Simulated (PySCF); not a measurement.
# NiBr₆ (-2): ligand-field states, part 3 of 3

PySCF 2.14.0. Atoms count from 0.

### 7 Ligand-field states: state-averaged CASSCF (polar angle and twist at [50, 15]°) in water

Job settings and geometry (Å):

```
{"job": {"kind": "lf", "basis": {"metal": "x2c-TZVPall", "ligand": "x2c-SVPall"}, "nevpt": true, "solvent": "water", "reuse": true}, "charge": -2, "metal": "Ni", "open_shell": "d6"}
Ni     0.000000     0.000000     0.000000
Br     1.777209    -0.233974     1.504123
Br    -0.685977     1.656095     1.504123
Br    -1.091232    -1.422121     1.504123
Br     1.777209     0.233974    -1.504123
Br    -1.091232     1.422121    -1.504123
Br    -0.685977    -1.656095    -1.504123
```

Method: state-averaged CASSCF of the metal d shell, SC-NEVPT2 on the averaged canonical orbitals, state-interaction spin-orbit coupling.

Log:

```text
basis functions 240, electrons 240, active (6e, 5o)
start from the orbitals of the previous structure
stage 1: DIIS on the effective Fock matrix, level shift 0.30
cycle   1  E = -17136.0782114273  dE = -1.714e+04  max|g| = 3.320e+00
cycle   2  E = -17142.0107663932  dE = -5.933e+00  max|g| = 5.392e-01
cycle   3  E = -17142.2762653940  dE = -2.655e-01  max|g| = 3.583e-01
cycle   4  E = -17142.4179905968  dE = -1.417e-01  max|g| = 1.602e-01
cycle   5  E = -17142.2016929024  dE =  2.163e-01  max|g| = 3.168e-01
cycle   6  E = -17142.0495330752  dE =  1.522e-01  max|g| = 4.100e-01
cycle   7  E = -17141.1357501221  dE =  9.138e-01  max|g| = 8.757e-01
cycle   8  E = -17140.0435282984  dE =  1.092e+00  max|g| = 1.293e+00
cycle   9  E = -17138.0659374744  dE =  1.978e+00  max|g| = 1.852e+00
cycle  10  E = -17137.5602497475  dE =  5.057e-01  max|g| = 2.005e+00
...
cycle 110  E = -17143.0365849063  dE = -1.334e-05  max|g| = 7.731e-04
cycle 111  E = -17143.0365923128  dE = -7.406e-06  max|g| = 3.709e-04
cycle 112  E = -17143.0365962867  dE = -3.974e-06  max|g| = 5.094e-04
cycle 113  E = -17143.0365989647  dE = -2.678e-06  max|g| = 4.568e-04
cycle 114  E = -17143.0366009211  dE = -1.956e-06  max|g| = 3.560e-04
cycle 115  E = -17143.0366028193  dE = -1.898e-06  max|g| = 3.373e-04
cycle 116  E = -17143.0366055493  dE = -2.730e-06  max|g| = 4.229e-04
cycle 117  E = -17143.0366080802  dE = -2.531e-06  max|g| = 2.416e-03
cycle 118  E = -17143.0366148238  dE = -6.744e-06  max|g| = 8.293e-04
cycle 119  E = -17143.0366232992  dE = -8.475e-06  max|g| = 1.156e-03
cycle 120  E = -17143.0366335400  dE = -1.024e-05  max|g| = 1.254e-03
not converged, last average energy = -17143.0366335400

 mult deg   label        CASSCF/cm-1   NEVPT2/cm-1
   1   1   1D                  0.0           0.0
   1   1   1G               -978.4       37995.7
   3   1   3F             -11775.2      118729.3
   1   1   1G              -6745.0      175086.3
   3   1   3F             -12548.2      175804.2
   3   1   3A2            -18786.8      185415.4
   1   1   1G             -34674.1      188544.4
   1   1   1D              -9435.3      189782.8
   1   1   1D              -9351.7      190059.2
   1   1   1G             -35477.4      198840.6
   3   1   3A2            -42094.1      199735.1
   1   1   1A1              2397.8      201761.7
   3   1   3A2            -48101.4      205640.5
   1   1   1G              -7067.3      211992.3
   1   1   1G             -43164.3      214030.7
   1   1   1G             -43218.7      215136.7
   1   1   1A1            -47941.7      215724.3
   1   1   1G             -27111.6      217403.0
   3   1   3H             -54679.3      219016.3
   3   1   3H             -54500.4      219829.4
   3   1   3F             -51841.5      222887.6
   1   1   1A1            -44052.2      224284.2
   1   1   1G             -38352.0      227170.2
   3   1   3F             -52647.7      227243.1
   1   1   1I             -47436.5      228514.8
   3   1   3F             -52721.5      228640.3
   5   1   5A1            -70901.0      233696.8
   3   1   3G             -37464.9      239523.8
   3   1   3F             -35105.8      243017.2
   3   1   3D             -34375.6      243596.1
   1   1   1G             -23489.5      248416.4
   1   1   1G             -26515.8      251301.9
   1   1   1G             -28297.6      251534.2
   3   1   3G             -78012.6      251554.6
   1   1   1G             -38747.0      251703.8
   1   1   1G             -71313.0      252850.0
   3   1   3H             -79915.4      253367.5
   1   1   1I             -67427.6      253955.4
   1   1   1G             -26119.2      253992.8
   1   1   1I             -68300.0      254741.4
   3   1   3G             -78646.1      254962.4
   3   1   3F             -31223.2      255525.9
   1   1   1G             -88964.7      260168.2
   1   1   1I             -82379.2      271700.3
   3   1   3F             -77012.4      272825.1
   1   1   1G             -71285.1      273483.6
   1   1   1I             -82708.3      273720.7
   1   1   1I             -39713.5      275088.3
   3   1   3F             -84000.5      276014.4
   5   1   5D             -98988.3      276812.8
   5   1   5D             -99501.5      277631.8
   3   1   3G             -96826.4      277680.4
   1   1   1G             -84443.9      277703.3
   3   1   3G             -97553.8      277739.7
   3   1   3F             -83700.1      278026.4
   3   1   3G             -84665.9      278058.0
   3   1   3G             -85668.9      279857.0
   3   1   3F             -77449.9      280055.3
   3   1   3P             -83030.7      282093.2
   1   1   1G             -83790.7      283293.2

spin-orbit levels / cm-1
      0.00  x1  1D 1.00
  37995.49  x1  1G 1.00
 118726.83  x1  3F 1.00
 118727.67  x1  3F 1.00
 118728.09  x1  3F 1.00
 175083.89  x1  1G 1.00
 175799.60  x1  3F 1.00
 175800.07  x1  3F 1.00
 175801.57  x1  3F 1.00
 185406.78  x1  3A2 1.00
 185412.42  x1  3A2 1.00
 185412.57  x1  3A2 1.00
 188540.48  x1  1G 1.00
 189779.74  x1  1D 1.00
 190056.25  x1  1D 1.00
 198831.97  x1  1G 1.00
 199728.28  x1  3A2 1.00
 199730.35  x1  3A2 1.00
 199731.18  x1  3A2 1.00
 201761.93  x1  1A1 1.00
 205608.68  x1  3A2 1.00
 205632.69  x1  3A2 1.00
 205633.42  x1  3A2 1.00
 211983.07  x1  1G 1.00
 214027.12  x1  1G 1.00
 215131.70  x1  1G 1.00
 215723.11  x1  1A1 1.00
 217410.04  x1  1G 1.00
 219015.72  x1  3H 1.00
 219015.89  x1  3H 1.00
```

Wall time 4.2 min (1 thread of Arm Neoverse V2, shared host); peak memory 0.78 GiB.

**What went wrong.** The run did not converge. Numbers from the part that failed are no properties of the molecule.

### 8 Ligand-field states: state-averaged CASSCF (polar angle and twist at [49.1, 0]°) in water

Job settings and geometry (Å):

```
{"job": {"kind": "lf", "basis": {"metal": "x2c-TZVPall", "ligand": "x2c-SVPall"}, "nevpt": true, "solvent": "water", "reuse": true}, "charge": -2, "metal": "Ni", "open_shell": "d6"}
Ni     0.000000     0.000000     0.000000
Br     1.768697     0.000000     1.532094
Br    -0.884349     1.531737     1.532094
Br    -0.884349    -1.531737     1.532094
Br     1.768697     0.000000    -1.532094
Br    -0.884349     1.531737    -1.532094
Br    -0.884349    -1.531737    -1.532094
```

Level: state-averaged CASSCF of the metal d shell, SC-NEVPT2 on the averaged canonical orbitals, state-interaction spin-orbit coupling.

Log:

```text
basis functions 240, electrons 240, active (6e, 5o)
start from the orbitals of the previous structure
stage 1: DIIS on the effective Fock matrix, level shift 0.30
cycle   1  E = -17136.9645155080  dE = -1.714e+04  max|g| = 2.923e+00
cycle   2  E = -17142.2243770992  dE = -5.260e+00  max|g| = 4.542e-01
cycle   3  E = -17142.2668348131  dE = -4.246e-02  max|g| = 2.401e-01
cycle   4  E = -17141.9048520121  dE =  3.620e-01  max|g| = 4.902e-01
cycle   5  E = -17141.8188380248  dE =  8.601e-02  max|g| = 4.683e-01
cycle   6  E = -17141.8795418339  dE = -6.070e-02  max|g| = 4.240e-01
cycle   7  E = -17141.9787363119  dE = -9.919e-02  max|g| = 3.840e-01
cycle   8  E = -17142.2795249957  dE = -3.008e-01  max|g| = 3.153e-01
cycle   9  E = -17142.3177757019  dE = -3.825e-02  max|g| = 3.223e-01
cycle  10  E = -17142.4576365354  dE = -1.399e-01  max|g| = 2.006e-01
...
cycle  79  E = -17143.0277458193  dE = -1.396e-06  max|g| = 1.295e-04
cycle  80  E = -17143.0277463974  dE = -5.781e-07  max|g| = 1.617e-04
cycle  81  E = -17143.0277469380  dE = -5.406e-07  max|g| = 2.214e-04
cycle  82  E = -17143.0277472392  dE = -3.012e-07  max|g| = 1.268e-04
cycle  83  E = -17143.0277474622  dE = -2.230e-07  max|g| = 7.386e-05
cycle  84  E = -17143.0277475821  dE = -1.199e-07  max|g| = 7.691e-05
cycle  87  E = -17143.0277475930  dE = -1.089e-08  max|g| = 3.400e-05
cycle  88  E = -17143.0277476242  dE = -3.117e-08  max|g| = 2.838e-05
cycle  89  E = -17143.0277476425  dE = -1.827e-08  max|g| = 1.436e-05
cycle  90  E = -17143.0277476474  dE = -4.977e-09  max|g| = 1.064e-05
cycle  91  E = -17143.0277476521  dE = -4.628e-09  max|g| = 6.260e-06
converged average energy = -17143.0277476521

 mult deg   label        CASSCF/cm-1   NEVPT2/cm-1
   1   1   1A1'                0.0           0.0
   3   1   3P             -52465.8     5202026.5
   1   1   1A1''          -47673.2     6000001.4
   3   1   3F             -50384.9     6304267.9
   1   1   1A1'           -62393.8     6361246.9
   3   1   3F             -51284.6     6363429.2
   1   1   1G             -74251.9     6407248.3
   1   1   1G             -74563.8     6407919.9
   1   1   1G             -70615.7     6410028.0
   1   1   1G             -70574.6     6414115.0
   1   1   1D             -51974.2     6414270.6
   1   1   1D             -51852.1     6414719.2
   3   1   3F             -84418.2     6416676.3
   3   1   3A2'           -60247.5     6419247.0
   1   1   1D             -77063.1     6419976.4
   3   1   3A2'           -75088.4     6424334.6
   1   1   1G             -77093.6     6426006.2
   3   1   3D             -84641.8     6426327.3
   3   1   3H             -89342.8     6426720.7
   3   1   3H             -89363.3     6428179.0
   1   1   1A1'           -84057.5     6428333.5
   3   1   3D             -85120.2     6429445.0
   1   1   1D             -76817.6     6429467.6
   1   1   1A1'           -38618.6     6433230.4
   1   1   1A2'           -83119.4     6434014.5
   3   1   3F             -85499.0     6437405.8
   1   1   1D             -37362.2     6439623.4
   5   1   5A1'          -104000.0     6439719.7
   3   1   3G             -72911.2     6448126.5
   3   1   3G            -108440.8     6448246.3
   3   1   3G             -71295.8     6449156.7
   1   1   1I             -97140.5     6449834.6
   3   1   3D             -68400.4     6450103.9
   3   1   3H            -108262.0     6450905.2
   3   1   3D             -68813.4     6451727.3
   1   1   1I             -97926.6     6452337.6
   1   1   1D             -62624.6     6452911.3
   1   1   1A1''         -104026.5     6454009.1
   1   1   1D             -62176.1     6454622.5
   1   1   1G             -57381.2     6455523.4
   1   1   1A2''         -100756.8     6459320.6
   1   1   1A1''          -60726.8     6460036.8
   1   1   1A1'          -117210.4     6460642.9
   3   1   3F            -109383.6     6463896.1
   3   1   3H            -110668.7     6474898.8
   3   1   3F            -121649.7     6475732.9
   1   1   1I            -120310.6     6476027.4
   3   1   3A2'           -71850.0     6478653.3
   1   1   1G             -63899.1     6481892.5
   1   1   1I            -120746.4     6482808.0
   3   1   3F            -121367.9     6482808.3
   5   1   5D            -131945.4     6485296.1
   3   1   3G            -129174.0     6485466.6
   3   1   3F            -109695.2     6485587.9
   5   1   5D            -132254.1     6486058.4
   3   1   3G            -130574.5     6486465.3
   1   1   1G             -66345.8     6491703.0
   3   1   3F            -117851.1     6491795.4
   1   1   1G             -65678.7     6491894.4
   1   1   1I            -116183.1     6492938.5

spin-orbit levels / cm-1
      0.00  x1  1A1' 1.00
5202026.23  x1  3P 1.00
5202026.31  x1  3P 1.00
5202026.40  x1  3P 1.00
6000000.71  x1  1A1'' 1.00
6304266.27  x1  3F 1.00
6304266.72  x1  3F 1.00
6304266.95  x1  3F 1.00
6361243.45  x1  1A1' 1.00
6363426.65  x1  3F 1.00
6363426.80  x1  3F 1.00
6363426.82  x1  3F 1.00
6407240.60  x1  1G 1.00
6407910.61  x1  1G 1.00
6410017.02  x1  1G 1.00
6414101.85  x1  1G 1.00
6414266.17  x1  1D 1.00
6414714.35  x1  1D 1.00
6416663.47  x1  3F 1.00
6416667.19  x1  3F 1.00
6416667.50  x1  3F 1.00
6419230.80  x1  3A2' 1.00
6419241.73  x1  3A2' 1.00
6419242.57  x1  3A2' 1.00
6419971.20  x1  1D 1.00
6424278.31  x1  3A2' 0.98
6424282.33  x1  3A2' 0.98
6424319.37  x1  3A2' 1.00
6426001.21  x1  1G 0.99
6426329.09  x1  3D 1.00
```

Wall time 3.2 min (1 thread of Arm Neoverse V2, shared host); peak memory 0.77 GiB.

Warnings kept with the result: an active orbital is not mainly the metal shell.

An active orbital is only 5 % metal, under the run's own bar for a metal shell, so levels, ζ, ground spin and magnetism of this run may not be those of the metal's shell and are not read here.

### 9 Summary of results

This closing draws on all 3 parts.

| quantity | value |
| --- | --- |
| ligand-field states | no level gives a usable value |
| runs | 2 failed, 0 ended on unsound input |

What this shows: Steps 2, 3, 4, 6, 8 are set aside: its active space failed the test for the metal's shell.
